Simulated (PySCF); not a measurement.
# Nd(MeCOO)3: forces at shaken geometries

How stiff is Nd(MeCOO)3? Its atoms are displaced at random by several amounts. The structure is generated, not taken from experiment.

Program: PySCF 2.14.0. Level of theory: PBE0, Nd lcecp-1-SVP with ECP49, O def2-SVP, C def2-SVP, H def2-SVP; scalar-relativistic core potentials, no spin–orbit coupling. These are calculated values, not measurements.

4 further runs of the same task are left out: 1 for a known fault of the program, 2 that didn't finish, 1 set aside as unsound or not needed.

**1. Where the work starts**

22 atoms, charge 0, spin multiplicity 1.

Angles: O2–Nd1–O3 54.6°, O2–Nd1–C4 27.3°, O2–Nd1–O9 101.0°, O2–Nd1–O10 127.2°, O2–Nd1–C11 116.6°, O2–Nd1–O16 101.0°, O2–Nd1–O17 127.2°, O2–Nd1–C18 116.6°, O3–Nd1–C4 27.3°, O3–Nd1–O9 127.2°, O3–Nd1–O10 100.2°, O3–Nd1–C11 116.1°, O3–Nd1–O16 127.2°, O3–Nd1–O17 100.2°, O3–Nd1–C18 116.1°, C4–Nd1–O9 116.6°, C4–Nd1–O10 116.1°, C4–Nd1–C11 120.0° and more.

Geometry (Å):

```mol
C6H9NdO6
  3D, bonds by distance, orders not assigned

 22 27  0  0  0  0  0  0  0  0999 V2000
    0.0000   -0.0000   -0.0021 Nd  0  0
    2.1249   -0.0000    1.0802 O   0  0
    2.1231   -0.0000   -1.1137 O   0  0
    2.7598   -0.0000   -0.0191 C   0  0
    4.2573   -0.0000   -0.0073 C   0  0
    4.6594   -0.0000   -1.0265 H   0  0
    4.6117    0.8834    0.5435 H   0  0
    4.6117   -0.8834    0.5435 H   0  0
   -1.0624    1.8402    1.0802 O   0  0
   -1.0615    1.8387   -1.1137 O   0  0
   -1.3799    2.3901   -0.0191 C   0  0
   -2.1286    3.6870   -0.0073 C   0  0
   -2.3297    4.0351   -1.0266 H   0  0
   -3.0709    3.5522    0.5435 H   0  0
   -1.5408    4.4355    0.5435 H   0  0
   -1.0624   -1.8402    1.0802 O   0  0
   -1.0616   -1.8387   -1.1137 O   0  0
   -1.3799   -2.3901   -0.0191 C   0  0
   -2.1287   -3.6869   -0.0073 C   0  0
   -2.3297   -4.0351   -1.0266 H   0  0
   -1.5408   -4.4355    0.5435 H   0  0
   -3.0709   -3.5521    0.5435 H   0  0
  1  2  8  0
  1  3  8  0
  1  4  8  0
  1  9  8  0
  1 10  8  0
  1 11  8  0
  1 16  8  0
  1 17  8  0
  1 18  8  0
  2  4  8  0
  3  4  8  0
  4  5  8  0
  5  6  8  0
  5  7  8  0
  5  8  8  0
  9 11  8  0
 10 11  8  0
 11 12  8  0
 12 13  8  0
 12 14  8  0
 12 15  8  0
 16 18  8  0
 17 18  8  0
 18 19  8  0
 19 20  8  0
 19 21  8  0
 19 22  8  0
M  END
```

Formal oxidation states: Nd +3. Ligands: MeCOO is acetate. Each metal's 3 4f electrons lie in its core potential, so multiplicities, spins and levels count the valence alone. An earlier session relaxed this geometry at PBE0, Nd lcecp-1-SVP with ECP49, O def2-SVP, C def2-SVP, H def2-SVP (singlet, point group C3v).

Its energy there is -718.404351 Eh.

**2. Atoms moved at random, σ = 0.03 Å**

The input, run.py (the lines that set the calculation):

```python
mol = gto.M(atom='''
Nd    -0.02834    -0.00199     0.02671
O      2.14939    -0.06161     1.13706
O      2.09044     0.03871    -1.14040
C      2.82466    -0.02735    -0.02658
C      4.28921    -0.00824    -0.03236
H      4.61122     0.06029    -1.00232
H      4.59536     0.88001     0.58431
H      4.68611    -0.89669     0.52987
O     -1.11256     1.81485     1.10961
O     -1.03407     1.86488    -1.08618
C     -1.39209     2.38173    -0.03021
C     -2.11967     3.66901    -0.03207
H     -2.33825     4.04697    -1.00280
H     -3.11132     3.51165     0.53446
H     -1.56359     4.42684     0.54644
O     -1.04970    -1.85228     1.04443
O     -1.05225    -1.82552    -1.12911
C     -1.40941    -2.34660    -0.03453
C     -2.11113    -3.65357    -0.01408
H     -2.30809    -4.01627    -1.02961
H     -1.53703    -4.47237     0.51358
H     -3.07889    -3.53244     0.53352''',
    basis={'Nd': 'lcecp-1-SVP', 'O': 'def2-SVP', 'C': 'def2-SVP', 'H': 'def2-SVP'},
    ecp={'Nd': 'lcecp-1-SVP'},
    charge=0, spin=0)
mf = dft.RKS(mol, xc='PBE0')
mf.grids.atom_grid = (50, 194)  # f atoms: unpruned, at least (60, 302)
mf = mf.density_fit()  # fitting sets: Nd AutoAux, O def2-universal-JKFIT, C def2-universal-JKFIT, H def2-universal-JKFIT
mf.conv_tol = 1e-08; mf.max_cycle = 55
mf.kernel(dm0)  # dm0: the density of the relaxed state
```

The run is started by

```console
$ OMP_NUM_THREADS=4 python run.py
```

Output:

```text
init E= -718.314679461326
  HOMO = -0.315773520692047  LUMO = -0.0571768497944198  gap/eV = 7.03677
cycle= 1 E= -718.370711079481  delta_E= -0.056  |g|= 0.161  |ddm|= 0.44
  HOMO = -0.275843720651051  LUMO = -0.0179426085784546  gap/eV = 7.01785
cycle= 2 E= -718.362275377318  delta_E= 0.00844  |g|= 0.267  |ddm|= 0.396
  HOMO = -0.293971913486558  LUMO = -0.0255142420036668  gap/eV = 7.30511
cycle= 3 E= -718.376097172712  delta_E= -0.0138  |g|= 0.0546  |ddm|= 0.245
  HOMO = -0.297307570709356  LUMO = -0.0298088160246815  gap/eV = 7.27901
cycle= 4 E= -718.376655754318  delta_E= -0.000559  |g|= 0.0136  |ddm|= 0.056
  HOMO = -0.297066397285569  LUMO = -0.0295022464231305  gap/eV = 7.28079
cycle= 5 E= -718.376685410054  delta_E= -2.97e-05  |g|= 0.00694  |ddm|= 0.0163
  HOMO = -0.297114140490993  LUMO = -0.0293134527030953  gap/eV = 7.28723
cycle= 6 E= -718.376694613396  delta_E= -9.2e-06  |g|= 0.00148  |ddm|= 0.00638
  HOMO = -0.297195062070338  LUMO = -0.0293603324359062  gap/eV = 7.28815
cycle= 7 E= -718.376694996411  delta_E= -3.83e-07  |g|= 0.000769  |ddm|= 0.00183
  HOMO = -0.297168461717976  LUMO = -0.029385152177497  gap/eV = 7.28676
cycle= 8 E= -718.376695107395  delta_E= -1.11e-07  |g|= 0.000167  |ddm|= 0.000675
  HOMO = -0.297174228771049  LUMO = -0.0293826144232649  gap/eV = 7.28698
cycle= 9 E= -718.376695113242  delta_E= -5.85e-09  |g|= 6.33e-05  |ddm|= 0.000202
  HOMO = -0.297169413219971  LUMO = -0.0293818514205657  gap/eV = 7.28687
Extra cycle  E= -718.376695111005  delta_E= 2.24e-09  |g|= 0.000127  |ddm|= 0.000153
converged SCF energy = -718.376695111005
```

Wall time 28 s (4 threads of Arm Neoverse V1, shared host).

It gives: E = -718.376695 Eh (+0.753 eV from the relaxed state), HOMO -8.09 eV, LUMO -0.80 eV, Mulliken charge on Nd1 +1.24 e, largest force component 5.288 eV/Å. 

| atom | Fx | Fy | Fz (eV/Å) |
| --- | --- | --- | --- |
| Nd1 | 1.095 | 0.215 | 0.145 |
| O2 | 1.723 | 0.012 | -3.493 |
| O3 | 2.236 | -0.230 | 3.044 |
| C4 | -5.288 | 0.175 | 0.678 |
| C5 | -0.341 | -0.049 | 3.546 |
| H6 | 1.321 | 0.109 | -2.769 |
| H7 | -0.088 | -0.521 | -0.529 |
| H8 | -0.269 | 0.528 | -0.575 |
| O9 | -0.306 | 0.430 | -1.341 |
| O10 | 0.547 | -1.013 | -1.885 |
| C11 | 0.051 | 0.250 | 2.761 |
| C12 | -1.564 | 0.072 | 2.185 |
| H13 | -0.107 | 0.249 | -1.180 |
| H14 | 1.291 | 0.251 | -0.696 |
| H15 | -0.020 | -0.157 | -0.022 |
| O16 | 0.126 | 1.017 | 1.870 |
| O17 | -0.325 | 0.423 | -0.315 |
| C18 | 0.681 | -1.576 | -1.149 |
| C19 | -0.862 | -1.165 | 0.281 |
| H20 | -0.110 | 0.119 | -0.067 |
| H21 | -0.282 | 1.010 | -0.239 |
| H22 | 0.489 | -0.149 | -0.254 |

**3. Atoms moved at random, σ = 0.03 Å**

The input, run.py (the lines that set the calculation):

```python
mol = gto.M(atom='''
Nd    -0.03813     0.00357    -0.03163
O      2.15659    -0.01921     1.07606
O      2.13343     0.04936    -1.13584
C      2.80368     0.02413     0.00636
C      4.29104     0.01647     0.00112
H      4.63767    -0.06511    -1.04859
H      4.60894     0.88883     0.54211
H      4.61067    -0.88069     0.55042
O     -1.09546     1.87990     1.12508
O     -1.09871     1.81181    -1.09296
C     -1.40974     2.40030     0.00211
C     -2.11390     3.69546    -0.04091
H     -2.28943     3.96667    -0.97429
H     -3.09626     3.56039     0.54254
H     -1.55138     4.50673     0.58119
O     -1.10429    -1.84597     1.06592
O     -1.05790    -1.90546    -1.10010
C     -1.34431    -2.39931    -0.01851
C     -2.10842    -3.67966    -0.00029
H     -2.32900    -4.01437    -1.09958
H     -1.53941    -4.43491     0.53742
H     -3.06566    -3.55893     0.51207''',
    basis={'Nd': 'lcecp-1-SVP', 'O': 'def2-SVP', 'C': 'def2-SVP', 'H': 'def2-SVP'},
    ecp={'Nd': 'lcecp-1-SVP'},
    charge=0, spin=0)
mf = dft.RKS(mol, xc='PBE0')
mf.grids.atom_grid = (50, 194)  # f atoms: unpruned, at least (60, 302)
mf = mf.density_fit()  # fitting sets: Nd AutoAux, O def2-universal-JKFIT, C def2-universal-JKFIT, H def2-universal-JKFIT
mf.conv_tol = 1e-08; mf.max_cycle = 55
mf.kernel(dm0)  # dm0: the density of the relaxed state
```

The run is started by

```console
$ OMP_NUM_THREADS=4 python run.py
```

Output:

```text
init E= -718.362330833341
  HOMO = -0.310254298520965  LUMO = -0.0324884310201007  gap/eV = 7.55839
cycle= 1 E= -718.37120474548  delta_E= -0.00887  |g|= 0.136  |ddm|= 0.406
  HOMO = -0.278474473685589  LUMO = -0.0216402211503282  gap/eV = 6.98882
cycle= 2 E= -718.361944535044  delta_E= 0.00926  |g|= 0.26  |ddm|= 0.347
  HOMO = -0.29813850642178  LUMO = -0.0222378047868597  gap/eV = 7.50764
cycle= 3 E= -718.375213561274  delta_E= -0.0133  |g|= 0.0352  |ddm|= 0.228
  HOMO = -0.299050796873643  LUMO = -0.0229414226920802  gap/eV = 7.51332
cycle= 4 E= -718.375454947133  delta_E= -0.000241  |g|= 0.00981  |ddm|= 0.0395
  HOMO = -0.298797708320337  LUMO = -0.0228857959093412  gap/eV = 7.50795
cycle= 5 E= -718.375471856324  delta_E= -1.69e-05  |g|= 0.00452  |ddm|= 0.0112
  HOMO = -0.298837915034831  LUMO = -0.0228710845738022  gap/eV = 7.50944
cycle= 6 E= -718.375475431262  delta_E= -3.57e-06  |g|= 0.00141  |ddm|= 0.00458
  HOMO = -0.298895522396271  LUMO = -0.0228886481107786  gap/eV = 7.51053
cycle= 7 E= -718.375475835504  delta_E= -4.04e-07  |g|= 0.000506  |ddm|= 0.00155
  HOMO = -0.298884930344391  LUMO = -0.022888957810158  gap/eV = 7.51023
cycle= 8 E= -718.375475882104  delta_E= -4.66e-08  |g|= 0.00013  |ddm|= 0.000476
  HOMO = -0.298883968381966  LUMO = -0.0228875239012569  gap/eV = 7.51025
cycle= 9 E= -718.37547588536  delta_E= -3.26e-09  |g|= 5.29e-05  |ddm|= 0.000142
  HOMO = -0.298881090459887  LUMO = -0.0228879561120574  gap/eV = 7.51016
Extra cycle  E= -718.375475883762  delta_E= 1.6e-09  |g|= 0.000107  |ddm|= 0.000129
converged SCF energy = -718.375475883762
```

It took 26 s on 4 threads of Arm Neoverse V1, shared host.

Result: E = -718.375476 Eh (+0.786 eV from the relaxed state), HOMO -8.13 eV, LUMO -0.62 eV, Mulliken charge on Nd1 +1.25 e, largest force component 6.621 eV/Å. 

| atom | Fx | Fy | Fz (eV/Å) |
| --- | --- | --- | --- |
| Nd1 | 0.796 | 0.033 | 0.046 |
| O2 | -0.379 | 0.083 | 0.523 |
| O3 | 0.995 | 0.001 | 2.263 |
| C4 | -1.801 | -0.189 | -2.602 |
| C5 | -0.497 | -1.070 | -0.904 |
| H6 | 0.115 | 0.379 | 0.497 |
| H7 | 0.609 | 0.703 | 0.242 |
| H8 | 0.112 | 0.080 | 0.121 |
| O9 | -0.030 | -0.102 | -0.962 |
| O10 | -0.249 | 0.195 | 0.553 |
| C11 | 0.801 | -0.647 | 0.404 |
| C12 | 0.014 | -0.047 | 6.621 |
| H13 | -0.916 | 1.655 | -4.791 |
| H14 | 1.139 | 0.187 | -0.836 |
| H15 | -0.733 | -1.363 | -1.166 |
| O16 | 0.892 | 1.302 | 1.632 |
| O17 | 1.263 | 1.758 | -2.554 |
| C18 | -2.061 | -2.255 | 0.893 |
| C19 | -0.575 | -0.877 | -2.315 |
| H20 | 0.484 | 0.417 | 1.967 |
| H21 | 0.162 | -0.385 | 0.140 |
| H22 | -0.139 | 0.141 | 0.226 |

**4. Atoms moved at random, σ = 0.06 Å**

The input, run.py (the lines that set the calculation):

```python
mol = gto.M(atom='''
Nd     0.06023    -0.10429     0.09228
O      2.05035    -0.03971     1.09886
O      2.16743     0.07307    -1.05905
C      2.72694     0.03394    -0.07313
C      4.21198     0.01034     0.06830
H      4.67279     0.06352    -0.93930
H      4.55072     0.90132     0.45747
H      4.56752    -0.93282     0.55916
O     -1.13651     1.89913     1.07636
O     -1.06787     1.91265    -1.26283
C     -1.39709     2.44362    -0.05831
C     -2.14244     3.68253    -0.05679
H     -2.37592     4.04831    -1.10466
H     -3.04297     3.54071     0.60539
H     -1.46475     4.44441     0.42626
O     -1.04941    -1.89816     1.19502
O     -1.01139    -1.82447    -1.09940
C     -1.38271    -2.43116     0.00494
C     -2.14765    -3.75069     0.04321
H     -2.36024    -4.10166    -1.02275
H     -1.40002    -4.44609     0.49288
H     -3.02899    -3.52452     0.55580''',
    basis={'Nd': 'lcecp-1-SVP', 'O': 'def2-SVP', 'C': 'def2-SVP', 'H': 'def2-SVP'},
    ecp={'Nd': 'lcecp-1-SVP'},
    charge=0, spin=0)
mf = dft.RKS(mol, xc='PBE0')
mf.grids.atom_grid = (50, 194)  # f atoms: unpruned, at least (60, 302)
mf = mf.density_fit()  # fitting sets: Nd AutoAux, O def2-universal-JKFIT, C def2-universal-JKFIT, H def2-universal-JKFIT
mf.conv_tol = 1e-08; mf.max_cycle = 55
mf.kernel(dm0)  # dm0: the density of the relaxed state
```

The run is started by

```console
$ OMP_NUM_THREADS=4 python run.py
```

Output:

```text
init E= -718.192717945011
  HOMO = -0.333403052637031  LUMO = -0.0827584174831379  gap/eV = 6.82039
cycle= 1 E= -718.297679523567  delta_E= -0.105  |g|= 0.358  |ddm|= 0.83
  HOMO = -0.236123075819638  LUMO = -0.0252562793868847  gap/eV = 5.73798
cycle= 2 E= -718.226220950621  delta_E= 0.0715  |g|= 0.712  |ddm|= 0.901
  HOMO = -0.276502237912071  LUMO = -0.028167490686425  gap/eV = 6.75753
cycle= 3 E= -718.324250587166  delta_E= -0.098  |g|= 0.0759  |ddm|= 0.586
  HOMO = -0.281565275987411  LUMO = -0.0345337734034794  gap/eV = 6.72207
cycle= 4 E= -718.325330161934  delta_E= -0.00108  |g|= 0.0281  |ddm|= 0.0934
  HOMO = -0.283462936818058  LUMO = -0.0341214143401768  gap/eV = 6.78493
cycle= 5 E= -718.325460609987  delta_E= -0.00013  |g|= 0.0124  |ddm|= 0.0295
  HOMO = -0.282471197893897  LUMO = -0.0338310956847941  gap/eV = 6.76584
cycle= 6 E= -718.325487311247  delta_E= -2.67e-05  |g|= 0.00436  |ddm|= 0.0126
  HOMO = -0.282761167391588  LUMO = -0.0338634313083264  gap/eV = 6.77285
cycle= 7 E= -718.325490897968  delta_E= -3.59e-06  |g|= 0.00135  |ddm|= 0.00448
  HOMO = -0.282779241766614  LUMO = -0.0338996652518727  gap/eV = 6.77236
cycle= 8 E= -718.325491232305  delta_E= -3.34e-07  |g|= 0.000445  |ddm|= 0.00138
  HOMO = -0.282796812993734  LUMO = -0.0339041715191406  gap/eV = 6.77271
cycle= 9 E= -718.325491263404  delta_E= -3.11e-08  |g|= 0.000248  |ddm|= 0.000561
  HOMO = -0.282783322999363  LUMO = -0.033900673644773  gap/eV = 6.77244
cycle= 10 E= -718.325491275829  delta_E= -1.24e-08  |g|= 4.62e-05  |ddm|= 0.00023
  HOMO = -0.2827815434657  LUMO = -0.0338987277621848  gap/eV = 6.77245
cycle= 11 E= -718.325491276212  delta_E= -3.83e-10  |g|= 2.3e-05  |ddm|= 5.7e-05
  HOMO = -0.282781155998259  LUMO = -0.0338991988147122  gap/eV = 6.77242
Extra cycle  E= -718.325491276018  delta_E= 1.95e-10  |g|= 3.99e-05  |ddm|= 4.72e-05
converged SCF energy = -718.325491276018
```

It took 29 s on 4 threads of Arm Neoverse V1, shared host.

It gives: E = -718.325491 Eh (+2.146 eV from the relaxed state), HOMO -7.69 eV, LUMO -0.92 eV, Mulliken charge on Nd1 +1.23 e, largest force component 11.272 eV/Å. 

| atom | Fx | Fy | Fz (eV/Å) |
| --- | --- | --- | --- |
| Nd1 | -2.046 | 1.926 | 0.166 |
| O2 | 1.247 | 0.052 | -1.550 |
| O3 | -4.970 | 0.423 | -9.680 |
| C4 | 4.511 | -0.802 | 11.272 |
| C5 | 0.081 | -2.482 | -2.369 |
| H6 | -0.288 | -0.451 | 0.043 |
| H7 | 0.866 | 2.167 | 2.051 |
| H8 | -0.245 | 0.961 | 0.078 |
| O9 | 0.525 | -0.542 | -2.042 |
| O10 | -0.156 | 0.479 | 4.981 |
| C11 | 1.257 | -3.087 | -2.880 |
| C12 | -0.689 | 2.223 | -0.147 |
| H13 | 0.015 | -0.504 | 1.165 |
| H14 | 0.599 | 0.385 | -0.627 |
| H15 | -0.708 | -0.390 | -0.201 |
| O16 | -0.778 | -1.193 | -3.732 |
| O17 | -0.911 | -1.749 | 2.595 |
| C18 | 1.322 | 1.867 | 0.932 |
| C19 | 2.899 | 0.430 | -3.063 |
| H20 | 0.147 | 0.461 | 1.290 |
| H21 | -0.958 | 0.078 | 0.268 |
| H22 | -1.721 | -0.252 | 1.449 |

**5. The displacements side by side**

| σ (Å) | energy rise (eV) | harmonic estimate −½ F·u (eV) | largest force component (eV/Å) |
| --- | --- | --- | --- |
| 0.03 | 0.753 | 0.737 | 5.29 |
| 0.03 | 0.786 | 0.798 | 6.62 |
| 0.06 | 2.146 | 2.166 | 11.27 |

Every displacement raises the energy. For a harmonic well the rise equals −½ F·u; the two differ by at most 2 % here (a move with σ = 0.03 Å), from anharmonicity, the grid and the small forces left at the relaxed point. The bases are small and lack diffuse functions. Spin–orbit coupling is left out. The core potential fixes the 4f count, so no charge can pass from the ligands into that shell.
